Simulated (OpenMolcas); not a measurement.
**A workflow on C10H7I (2-iodonaphthalene)**

Wanted: the energy (HF/ANO-RCC-VDZ), then the energy (CASSCF(10,10)/ANO-RCC-VDZ), then the energy (CASPT2(10,10)/ANO-RCC-VDZ) of C10H7I (2-iodonaphthalene). 

The calculation is run with OpenMolcas 26.06.

## (1) The molecule

C10H7I has 18 atoms, charge 0, and is taken as a singlet. As SMILES, `Ic1ccc2ccccc2c1`. The coordinates come from a GFN2-xTB relaxation.

Some bond lengths: I1–C2 2.121 Å, C2–C3 1.402 Å, C3–C4 1.366 Å, C4–C5 1.411 Å, C5–C6 1.410 Å, C6–C7 1.367 Å, C7–C8 1.404 Å, C8–C9 1.367 Å, C5–C10 1.419 Å, C9–C10 1.411 Å, C2–C11 1.364 Å, C10–C11 1.411 Å, C3–H12 1.079 Å, C4–H13 1.081 Å, C6–H14 1.081 Å, C7–H15 1.080 Å. Some angles: I1–C2–C3 118.7°, I1–C2–C11 119.8°, C3–C2–C11 121.6°, C2–C3–C4 119.4°, C3–C4–C5 121.1°, C4–C5–C6 122.2°, C4–C5–C10 118.8°, C6–C5–C10 118.9°, C5–C6–C7 120.7°, C6–C7–C8 120.4°.

## (2) A single-point energy at HF/ANO-RCC-VDZ (DKH2, RICD fitting) (run 1)

step1.inp

```
* C10H7I Hartree-Fock
&GATEWAY
Coord
18
angstrom
I        3.019110      -3.358230      -0.413000
C        1.757400      -1.653190      -0.394370
C        2.090110      -0.561370      -1.208890
C        1.286300       0.543180      -1.211980
C        0.127630       0.603590      -0.409550
C       -0.718730       1.731400      -0.394170
C       -1.833910       1.755120       0.395710
C       -2.152190       0.654530       1.207020
C       -1.353380      -0.454280       1.214480
C       -0.196320      -0.509500       0.409460
C        0.646140      -1.641030       0.397300
H        2.974860      -0.600370      -1.825490
H        1.532910       1.390800      -1.835230
H       -0.467410       2.575560      -1.020140
H       -2.476970       2.622460       0.404470
H       -3.036630       0.690910       1.826000
H       -1.594140      -1.304690       1.835840
H        0.395220      -2.484900       1.022540
Basis
ANO-RCC-VDZ
Group
NoSym
RICD
&SEWARD
&SCF
PrOrbitals
1 1
```

Command:

```bash
$ export MOLCAS_MEM=1860
$ pymolcas step1.inp > step1.log
```

Output:

```text
--- Start Module: gateway ---
[...]
--- Stop Module: gateway /rc=_RC_ALL_IS_WELL_ ---
[...]
--- Start Module: seward ---
[...]
      Basis functions          135
--- Stop Module: seward /rc=_RC_ALL_IS_WELL_ ---
[...]
--- Start Module: scf ---
[...]
       Convergence after  13 Iterations
[...]
::    Total SCF energy                              -7493.7025106056
[...]
      Total spin, S                                     0.0000000000
[...]
      Total electronic charge=  120.000000
      Total            charge=   -0.000000
[...]
      Dipole Moment (debye):
      Origin of the operator (angstrom)=    1.4817   -1.6445   -0.2045
                   X= -1.4564E+00               Y=  1.7621E+00               Z=  1.2390E-01           Total=  2.2894E+00
      Quadrupole Moment (debye*angstrom):
[...]
--- Stop Module: scf /rc=_RC_ALL_IS_WELL_ ---
[...]
```

Run time: 20 s. Hardware: 1 thread of Arm Neoverse V1, shared host; peak memory 0.33 GiB.

## (3) The energy at CASSCF(10,10)/ANO-RCC-VDZ (DKH2, RICD fitting) (run 2)

step2.inp

```
* C10H7I CASSCF

&GATEWAY
 Coord
 18
 angstrom
 I        3.019110      -3.358230      -0.413000
 C        1.757400      -1.653190      -0.394370
 C        2.090110      -0.561370      -1.208890
 C        1.286300       0.543180      -1.211980
 C        0.127630       0.603590      -0.409550
 C       -0.718730       1.731400      -0.394170
 C       -1.833910       1.755120       0.395710
 C       -2.152190       0.654530       1.207020
 C       -1.353380      -0.454280       1.214480
 C       -0.196320      -0.509500       0.409460
 C        0.646140      -1.641030       0.397300
 H        2.974860      -0.600370      -1.825490
 H        1.532910       1.390800      -1.835230
 H       -0.467410       2.575560      -1.020140
 H       -2.476970       2.622460       0.404470
 H       -3.036630       0.690910       1.826000
 H       -1.594140      -1.304690       1.835840
 H        0.395220      -2.484900       1.022540
 Basis = ANO-RCC-VDZ
 Group = NoSym
 RICD

&SEWARD

&RASSCF
 FileOrb = $CurrDir/step1.ScfOrb
 Spin = 1
 Nactel = 10 0 0
 Inactive = 55
 Ras2 = 10
 OrbListing = Nothing
 OrbAppear = Compact
```

Command:

```bash
$ export MOLCAS_MEM=1860
$ pymolcas step2.inp > step2.log
```

Output:

```text
--- Start Module: gateway ---
[...]
--- Stop Module: gateway /rc=_RC_ALL_IS_WELL_ ---
[...]
--- Start Module: seward ---
[...]
      Basis functions          135
--- Stop Module: seward /rc=_RC_ALL_IS_WELL_ ---
[...]
--- Start Module: rasscf ---
[...]
      Number of active orbitals                 10
[...]
      Spin quantum number                      0.0
[...]
      Active orbitals                           10
[...]
      Number of CSFs                         19404
[...]
      Number of root(s) required                 1
[...]
 ###    WARNING: Large orbital rotation.                                     ###
 ###############################################################################
      Molecular orbital  64 of symmetry 1 MO space 2  weight is    0.371548
[...]
 ###    WARNING: Large orbital rotation.                                     ###
 ###############################################################################
      Molecular orbital  68 of symmetry 1 MO space 3  weight is    0.279262
[...]
 ###    WARNING: Large orbital rotation.                                     ###
 ###############################################################################
      Molecular orbital  71 of symmetry 1 MO space 3  weight is    0.469556
[...]
      Convergence after 33 iterations
[...]
      printout of CI-coefficients larger than  0.05 for root  1
      energy=   -7493.823101
      conf/sym  1111111111     Coeff  Weight
             1  2222200000   0.91373 0.83491
            27  2222020000  -0.13749 0.01890
            52  222udu000d   0.10434 0.01089
            73  2u22dud000  -0.08458 0.00715
            93  u222du00d0  -0.10737 0.01153
           116  2220200002  -0.11109 0.01234
[...]
      Natural orbitals and occupation numbers for root  1
      sym 1:   1.935757   1.958693   1.954286   1.911714   1.886554   0.115846   0.038746   0.045686   0.062956   0.089762
      ************************************************************************************************************************
      *                                                    Final results                                                     *
[...]
::    RASSCF root number  1 Total energy:  -7493.82310095
[...]
      Total electronic charge=  120.000000
      Total            charge=   -0.000000
[...]
      Dipole Moment (debye):
      Origin of the operator (angstrom)=    1.4817   -1.6445   -0.2045
                   X= -1.2816E+00               Y=  1.5424E+00               Z=  1.1428E-01           Total=  2.0086E+00
      Quadrupole Moment (debye*angstrom):
[...]
--- Stop Module: rasscf /rc=_RC_ALL_IS_WELL_ ---
[...]
```

Wall time 48 s (1 thread of Arm Neoverse V1, shared host); peak memory 0.33 GiB.

## (4) A single-point energy at CASPT2(10,10)/ANO-RCC-VDZ (DKH2, RICD fitting, ipea shift 0.25 Eh, pt2 variant SS) (run 3)

step3.input

```
* C10H7I CASPT2

&GATEWAY
 Coord
 18
 angstrom
 I        3.019110      -3.358230      -0.413000
 C        1.757400      -1.653190      -0.394370
 C        2.090110      -0.561370      -1.208890
 C        1.286300       0.543180      -1.211980
 C        0.127630       0.603590      -0.409550
 C       -0.718730       1.731400      -0.394170
 C       -1.833910       1.755120       0.395710
 C       -2.152190       0.654530       1.207020
 C       -1.353380      -0.454280       1.214480
 C       -0.196320      -0.509500       0.409460
 C        0.646140      -1.641030       0.397300
 H        2.974860      -0.600370      -1.825490
 H        1.532910       1.390800      -1.835230
 H       -0.467410       2.575560      -1.020140
 H       -2.476970       2.622460       0.404470
 H       -3.036630       0.690910       1.826000
 H       -1.594140      -1.304690       1.835840
 H        0.395220      -2.484900       1.022540
 Basis = ANO-RCC-VDZ
 Group = NoSym
 RICD

&SEWARD

&RASSCF
 FileOrb = $CurrDir/step2.RasOrb
 Spin = 1
 Nactel = 10 0 0
 Inactive = 55
 Ras2 = 10
 OrbListing = Nothing
 OrbAppear = Compact

&CASPT2
 Imaginary = 0.2
```

Command:

```bash
$ export MOLCAS_MEM=1860
$ pymolcas step3.input > step3.log
```

Output:

```text
--- Start Module: gateway ---
[...]
--- Stop Module: gateway /rc=_RC_ALL_IS_WELL_ ---
[...]
      Basis functions          135
[...]
--- Start Module: rasscf ---
[...]
      Number of active orbitals                 10
[...]
      Spin quantum number                      0.0
[...]
      Active orbitals                           10
[...]
      Number of CSFs                         19404
[...]
      Number of root(s) required                 1
[...]
      Convergence after  5 iterations
[...]
      printout of CI-coefficients larger than  0.05 for root  1
      energy=   -7493.823101
      conf/sym  1111111111     Coeff  Weight
             1  2222200000   0.91373 0.83490
            27  2222020000  -0.13749 0.01890
            52  222udu000d   0.10434 0.01089
            73  2u22dud000  -0.08458 0.00715
            93  u222du00d0  -0.10737 0.01153
           116  2220200002  -0.11109 0.01234
[...]
      Natural orbitals and occupation numbers for root  1
      sym 1:   1.935756   1.958691   1.954287   1.911711   1.886551   0.115849   0.038748   0.045686   0.062958   0.089764
      ************************************************************************************************************************
      *                                                    Final results                                                     *
[...]
::    RASSCF root number  1 Total energy:  -7493.82310096
[...]
      Total electronic charge=  120.000000
      Total            charge=   -0.000000
[...]
      Dipole Moment (debye):
      Origin of the operator (angstrom)=    1.4817   -1.6445   -0.2045
                   X= -1.2816E+00               Y=  1.5422E+00               Z=  1.1434E-01           Total=  2.0085E+00
      Quadrupole Moment (debye*angstrom):
[...]
--- Stop Module: rasscf /rc=_RC_ALL_IS_WELL_ ---
[...]
--- Start Module: caspt2 ---
[...]
      E2 (Variational):          -0.7854976702
      Total energy:           -7494.6085986249
[...]
      Reference weight:           0.76372
[...]
::    CASPT2 Root  1     Total energy:  -7494.60859862
[...]
--- Stop Module: caspt2 /rc=_RC_ALL_IS_WELL_ ---
[...]
```

Wall time 41 s (1 thread of Arm Neoverse V1, shared host); peak memory 0.33 GiB.

## (5) Summary of results

| quantity | value |
| --- | --- |
| run 1, HF/ANO-RCC-VDZ: total energy | -7493.70251 Eh |
| run 1, HF/ANO-RCC-VDZ: dipole moment | 2.29 D |
| run 1, HF/ANO-RCC-VDZ: HOMO energy | -8.27 eV |
| run 1, HF/ANO-RCC-VDZ: LUMO energy | 2.10 eV |
| run 1, HF/ANO-RCC-VDZ: HOMO–LUMO gap | 10.37 eV |
| run 2, CASSCF(10,10)/ANO-RCC-VDZ: total energy | -7493.82310 Eh |
| run 2, CASSCF(10,10)/ANO-RCC-VDZ: dipole moment (CASSCF density) | 2.01 D |
| run 3, CASPT2(10,10)/ANO-RCC-VDZ: total energy | -7494.60860 Eh |
| run 3, CASPT2(10,10)/ANO-RCC-VDZ: dipole moment (CASSCF density) | 2.01 D |

In words: Mulliken charges (run 2, CASSCF(10,10)/ANO-RCC-VDZ) run from -0.28 on C2 to +0.12 on H18. Mulliken charges (run 3, CASPT2(10,10)/ANO-RCC-VDZ) of the CASSCF density run from -0.28 on C2 to +0.12 on H18.
